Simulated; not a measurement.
Debugging the interaction energy of a dimer with the counterpoise correction of H5NSi, SMILES N[SiH3] (Python API).

The script, `h5nsi_dimer.py`:
```python
"""Binding of a H5NSi dimer at a trial geometry."""

import dft as az

FIRST = [
    ("N", (0.1645, -0.8203, -0.1064)),
    ("Si", (0.3281, 0.903, -0.1509)),
    ("H", (-0.9103, -0.9791, -0.0755)),
    ("H", (0.6042, -1.1355, 0.7287)),
    ("H", (-0.348, 1.4187, -1.3703)),
    ("H", (-0.303, 1.4333, 1.0805)),
    ("H", (0.4645, -0.8203, -0.1064)),
]
SECOND = [
    ("N", (0.6454, -1.7501, -3.3052)),
    ("Si", (-0.9692, -2.1927, -3.7475)),
    ("H", (1.2351, -2.6263, -3.5616)),
    ("H", (0.646, -1.584, -2.3241)),
    ("H", (-1.0057, -2.4836, -5.2049)),
    ("H", (-1.3279, -3.3889, -2.9498)),
    ("H", (0.5197, -1.4934, -3.2141)),
]

def energy(atoms, ghosts=()):
    molecule = az.Crystal.molecule()
    for symbol, xyz in atoms:
        molecule = molecule.atom(symbol, xyz)
    calc = (
        molecule.calculation()
        .basis(gaussian="def2-SVP")
        .functional("pbe")
    )
    deck = calc.input()
    if ghosts:
        deck = deck.set(az.key.basis.gaussian.ghost_atoms, [{"symbol": s, "position_ang": list(xyz)} for s, xyz in ghosts])
    return az.Session.from_dict(deck).plan().execute().report["free_energy_ev"]


def main() -> None:
    # ghost atoms carry the functions of the partner
    both = energy(FIRST + SECOND)
    alone = energy(FIRST) + energy(SECOND)
    ghosted = energy(FIRST, SECOND) + energy(SECOND, FIRST)
    print(f"dimer {both:.6f} eV")
    print(f"interaction, uncorrected   {23.060548 * (both - alone):8.3f} kcal/mol")
    print(f"interaction, counterpoise  {23.060548 * (both - ghosted):8.3f} kcal/mol")
    print(f"basis-set superposition    {23.060548 * (alone - ghosted):8.3f} kcal/mol")


if __name__ == "__main__":
    main()
```

```console
$ python h5nsi_dimer.py
dimer -18667.931694 eV
interaction, uncorrected     -4.752 kcal/mol
interaction, counterpoise    -3.292 kcal/mol
basis-set superposition       1.460 kcal/mol
```

The script ran to its end, but the result can't be trusted. Why?

The fault: two atoms almost overlap. The change:

```diff
--- before
+++ after
@@ -5,18 +5,18 @@
 FIRST = [
-    ("N", (0.1645, -0.8203, -0.1064)),
-    ("Si", (0.3281, 0.903, -0.1509)),
-    ("H", (-0.9103, -0.9791, -0.0755)),
-    ("H", (0.6042, -1.1355, 0.7287)),
-    ("H", (-0.348, 1.4187, -1.3703)),
-    ("H", (-0.303, 1.4333, 1.0805)),
-    ("H", (0.4645, -0.8203, -0.1064)),
+    ("N", (-0.0279, -1.1056, -0.1009)),
+    ("Si", (0.1357, 0.6177, -0.1454)),
+    ("H", (-1.1027, -1.2644, -0.07)),
+    ("H", (0.4118, -1.4208, 0.7342)),
+    ("H", (-0.5404, 1.1334, -1.3648)),
+    ("H", (-0.4954, 1.148, 1.086)),
+    ("H", (1.6186, 0.8916, -0.1393)),
 ]
 SECOND = [
-    ("N", (0.6454, -1.7501, -3.3052)),
-    ("Si", (-0.9692, -2.1927, -3.7475)),
-    ("H", (1.2351, -2.6263, -3.5616)),
-    ("H", (0.646, -1.584, -2.3241)),
-    ("H", (-1.0057, -2.4836, -5.2049)),
-    ("H", (-1.3279, -3.3889, -2.9498)),
-    ("H", (0.5197, -1.4934, -3.2141)),
+    ("N", (0.9831, -1.7637, -3.1996)),
+    ("Si", (-0.6315, -2.2063, -3.6419)),
+    ("H", (1.5728, -2.64, -3.456)),
+    ("H", (0.9837, -1.5976, -2.2185)),
+    ("H", (-0.6681, -2.4972, -5.0993)),
+    ("H", (-0.9902, -3.4025, -2.8442)),
+    ("H", (-1.5003, -1.035, -3.2578)),
 ]
```

The mended script runs so:

`python h5nsi_dimer.py` gives:
```text
dimer -18878.542830 eV
interaction, uncorrected     -5.274 kcal/mol
interaction, counterpoise    -3.264 kcal/mol
basis-set superposition       2.010 kcal/mol
```

Notes:
- Total energies depend on the basis set; only differences at equal settings carry meaning.
- The dimer is a generated trial pose of unrelaxed monomers, not a minimum, so the figure is no binding energy, and the basis set is small.
- This level lacks the dispersion part of the attraction (electrostatics and induction are there), which can decide the sign where the interaction is weak.
- Hardware and time: 9.2 s on 1 thread of Arm Neoverse V2 (shared host), peak memory 0.2 GiB.
